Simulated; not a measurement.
# C3H7FGe: single point in a Gaussian basis

Wanted for C3H7FGe: a single point in a Gaussian basis.

All numbers are computed with the Python package of the program. Level of theory: r2SCAN/def2-TZVP.

### 1 Starting point

Bond lengths: C1–C2 1.493 Å, C2–C3 1.512 Å, C2–Ge4 1.909 Å, Ge4–F5 1.772 Å, C1–H6 1.186 Å, C1–H7 1.100 Å, C1–H8 1.079 Å, C2–H9 1.112 Å, C3–H10 1.161 Å, C3–H11 1.099 Å, C3–H12 1.092 Å. Angles (14 of 19 angles, heavy atoms first): C1–C2–C3 111.0°, C1–C2–Ge4 113.5°, C3–C2–Ge4 107.4°, C2–Ge4–F5 111.4°, C1–C2–H9 104.9°, C3–C2–H9 109.6°, Ge4–C2–H9 110.4°, C2–C1–H6 109.6°, C2–C1–H7 113.7°, C2–C1–H8 111.6°, C2–C3–H10 109.2°, C2–C3–H11 110.5°, C2–C3–H12 114.0°, H6–C1–H7 106.6°.

No structure file is read: the coordinates are typed or built in the script.

### 2 Script

energy_c3h7fge.py

```python
"""Single point of C3H7FGe in a Gaussian basis."""

import dft as az

BASIS_SET = "def2-TZVP"
XC = "r2scan"

GEOMETRY = """
C    -0.69240    0.04910    1.12830
C     0.03990   -0.60520    0.00420
C     1.20630    0.24350   -0.44870
Ge   -1.05310   -0.93650   -1.52560
F    -1.73380    0.56700   -2.17120
H    -1.13300    1.08850    0.76410
H    -0.05960    0.26560    2.00190
H    -1.55560   -0.52500    1.42750
H     0.41770   -1.56220    0.42640
H     1.92490    0.41480    0.44730
H     1.79550   -0.28760   -1.20870
H     0.92030    1.23270   -0.81150
"""


def main() -> None:
    geometry = az.Crystal.molecule()
    for line in GEOMETRY.strip().splitlines():
        symbol, *xyz = line.split()
        geometry = geometry.atom(symbol, [float(v) for v in xyz])

    setup = geometry.calculation().basis(gaussian=BASIS_SET).functional(XC)
    outcome = setup.run(threads=1)
    summary = outcome.report

    for key in ("converged", "free_energy_ev", "reference_energy_ev", "n_frozen", "n_occupied", "n_virtual"):
        print(f"{key:22s} {summary[key]}")


if __name__ == "__main__":
    main()
```

### 3 Running it

Started as:

```bash
python energy_c3h7fge.py
```

The program printed:

```text
converged              True
free_energy_ev         -62459.33173262452
reference_energy_ev    -62459.33173262452
n_frozen               0
n_occupied             [33, 33]
n_virtual              [181, 181]
```

Wall time 28 s (1 thread of Arm Neoverse N1, shared host); peak memory 0.35 GiB.

Lines on the test bed's own set-up are left out of the output.

### 4 Size and end state of the run

From the engine's report, whether the script printed it or not:

```csv
item,value
SCF cycles in all,21
orbitals,214
total energy (eV),-62459.33173
```

### 5 The command-line twin

Run from a file, the same calculation prints its log.

input.yaml

```yaml
crystal:
  periodic: [false, false, false]
  atoms:
    - { symbol: C, position_ang: [-0.6924, 0.0491, 1.1283] }
    - { symbol: C, position_ang: [0.0399, -0.6052, 0.0042] }
    - { symbol: C, position_ang: [1.2063, 0.2435, -0.4487] }
    - { symbol: Ge, position_ang: [-1.0531, -0.9365, -1.5256] }
    - { symbol: F, position_ang: [-1.7338, 0.567, -2.1712] }
    - { symbol: H, position_ang: [-1.133, 1.0885, 0.7641] }
    - { symbol: H, position_ang: [-0.0596, 0.2656, 2.0019] }
    - { symbol: H, position_ang: [-1.5556, -0.525, 1.4275] }
    - { symbol: H, position_ang: [0.4177, -1.5622, 0.4264] }
    - { symbol: H, position_ang: [1.9249, 0.4148, 0.4473] }
    - { symbol: H, position_ang: [1.7955, -0.2876, -1.2087] }
    - { symbol: H, position_ang: [0.9203, 1.2327, -0.8115] }
basis:
  gaussian: { orbitals: def2-TZVP }
hamiltonian:
  xc: r2scan
```

Started as:

```bash
dft run input.yaml --threads 1 --pin off --max-ram 4096MiB --backend cpu --events-out ev --progress --plain --runs-dir out
```

The program printed:

```text
Warning: RAYON_NUM_THREADS=1 ignored (pool sized by the plan → 1); use --threads N
Engine: dft, aarch64-unknown-linux-gnu
Functional definition: r2SCAN
  parameter k0 = 0.174
  parameter k1 = 0.065
  parameter a1 = 4.9479
  exchange = r2scan_x(k0 = k0, k1 = k1, a1 = a1)
  correlation = r2scan_c
1362 factors; their error is unknown
mean field evaluation 1: about -62443.5614 eV, gradient 8.5e1 eV
mean field evaluation 2: about -62374.2436 eV, gradient 1.7e2 eV
mean field evaluation 4: about -62458.9802 eV, gradient 1.6e1 eV
mean field evaluation 8: about -62459.3674 eV, gradient 3.2e-1 eV
mean field evaluation 16: about -62459.3317 eV, gradient 1.6e-3 eV
mean field -62459.33172139 eV, -2295.3381043054 hartree, gradient 4.9e-5 eV, S^2 0.000000; 0 other end points of the search recorded, 0 dependent functions left out
reference -62459.33173262 eV, -2295.3381047183 hartree; 33, 33 occupied and 181, 181 virtual orbitals, 1362 factors
Total energy: -62459.33173262 eV, -2295.3381047183 hartree
```

Wall time 27 s (1 thread of Arm Neoverse N1, shared host); peak memory 0.28 GiB.

Script and command line differ by 0.000 meV in the energy.

### 6 Results

| quantity | value |
| --- | --- |
| total energy | -62459.3317 eV |

The run converged in 21 cycles with 214 orbitals. The geometry is a force-field or estimated start, not a minimum of this method, and the basis set is short of its limit.
